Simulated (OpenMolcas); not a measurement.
# CdH2 (SMILES [H][Cd][H]) at MN15/LANL2DZ (RICD fitting, core potential)

What is the vertical ionisation energy of CdH2 at MN15/LANL2DZ (RICD fitting, core potential)? 

The calculation is run with OpenMolcas 26.06.

7 further runs of the same task are left out: 1 that didn't finish, 6 set aside as unsound or not needed.

**1. Starting point**

CdH2 has 3 atoms, charge 0, and is taken as a singlet. As SMILES, `[H][Cd][H]`. Geometry: a GFN2-xTB relaxation, a rough one for these elements and not checked as a minimum.

Bond lengths: Cd1–H2 1.657 Å, Cd1–H3 1.658 Å. Angles: H2–Cd1–H3 180.0°.

**2. The energy at MN15/LANL2DZ (RICD fitting, core potential)**

test.inp reads:

```
>>> EXPORT MOLCAS_PRINT=2

&GATEWAY
 BasisSet
 Cd.LANL2DZ....
 Cd1 0.000260 0.000150 0.000510 angstrom
 End of Basis
 BasisSet
 H.LANL2DZ....
 H2 -0.017450 -0.021530 1.657160 angstrom
 H3 0.017190 0.021380 -1.657670 angstrom
 End of Basis
 RICD

&SEWARD

&SCF
 KSDFT = 2
 1.0 HYB_MGGA_X_MN15
 1.0 MGGA_C_MN15
 PrOrbitals = 0
```

The run is started by

```bash
$ export MOLCAS_MEM=1860
$ pymolcas test.inp > test.log
```

Log (excerpt; [...] marks lines left out):

```text
--- Start Module: gateway ---
[...]
--- Stop Module: gateway /rc=_RC_ALL_IS_WELL_ ---
--- Start Module: seward ---
[...]
      Basis functions           22
--- Stop Module: seward /rc=_RC_ALL_IS_WELL_ ---
--- Start Module: scf ---
[...]
       Convergence after   9 Iterations
[...]
::    Total KS-DFT energy                             -49.8473817405
[...]
      Total spin, S                                     0.0000000000
[...]
      Total electronic charge=   14.000000
      Total            charge=   -0.000000
[...]
      Dipole Moment (debye):
      Origin of the operator (angstrom)=    0.0003    0.0001    0.0005
                   X=  1.2173E-03               Y=  6.9741E-04               Z=  3.1091E-03           Total=  3.4110E-03
      Quadrupole Moment (debye*angstrom):
[...]
--- Stop Module: scf /rc=_RC_ALL_IS_WELL_ ---
[...]
```

It took 1.3 s on 1 thread of Intel Xeon 6975P-C (Granite Rapids), shared host; peak memory 0.095 GiB.

**3. The doublet cation, same level**

test.inp reads:

```
* CdH2 Kohn-Sham DFT

&GATEWAY
 BASISSET
 Cd.LANL2DZ....
 Cd1 0.000260 0.000150 0.000510 angstrom
 End of Basis
 BASISSET
 H.LANL2DZ....
 H2 -0.017450 -0.021530 1.657160 angstrom
 H3 0.017190 0.021380 -1.657670 angstrom
 End of Basis
 RICD

&SEWARD

&SCF
 UHF
 CHARGE=1
 SPIN=2
 KSDFT=2
 1.0 HYB_MGGA_X_MN15
 1.0 MGGA_C_MN15
 PRORBITALS=0
```

The run is started by

```bash
$ export MOLCAS_MEM=1860
$ pymolcas test.inp > test.log
```

Log (excerpt; [...] marks lines left out):

```text
--- Start Module: gateway ---
[...]
--- Stop Module: gateway /rc=_RC_ALL_IS_WELL_ ---
--- Start Module: seward ---
[...]
      Basis functions           22
--- Stop Module: seward /rc=_RC_ALL_IS_WELL_ ---
--- Start Module: scf ---
[...]
       Convergence after  13 Iterations
[...]
::    Total KS-DFT energy                             -49.4720441283
[...]
      Total spin, S                                     0.5167750780
[...]
      Total electronic charge=   13.000000
      Total            charge=    1.000000
[...]
      Dipole Moment (debye):
      Origin of the operator (angstrom)=    0.0003    0.0001    0.0005
                   X=  5.9604E-04               Y=  4.0626E-04               Z= -8.0377E-03           Total=  8.0700E-03
      Center of Charge (angstrom)
[...]
--- Stop Module: scf /rc=_RC_ALL_IS_WELL_ ---
[...]
```

Wall time 1.9 s (1 thread of Intel Xeon 6975P-C (Granite Rapids), shared host); peak memory 0.095 GiB.

**4. Results**

Level: MN15/LANL2DZ (RICD fitting, core potential).

| quantity | value |
| --- | --- |
| singlet CdH2: total energy | -49.84738 Eh |
| singlet CdH2: dipole moment | 0.00 D |
| singlet CdH2: HOMO energy | -8.16 eV |
| singlet CdH2: LUMO energy | -0.17 eV |
| singlet CdH2: HOMO–LUMO gap | 7.99 eV |
| doublet cation: total energy | -49.47204 Eh |
| doublet cation: HOMO energy (highest over α and β) | -16.30 eV |
| doublet cation: LUMO energy (lowest over α and β) | -12.20 eV |
| doublet cation: ⟨S²⟩ | 0.784 |
| vertical ionisation energy (to the doublet cation) | 10.213 eV |

What this shows: The vertical ionisation energy comes to 10.21 eV (985 kJ/mol). The negative HOMO energy of the first species, 8.16 eV, lies 2.05 eV below that difference. Mulliken charges (singlet CdH2) run from -0.07 on H3 to +0.14 on Cd1.
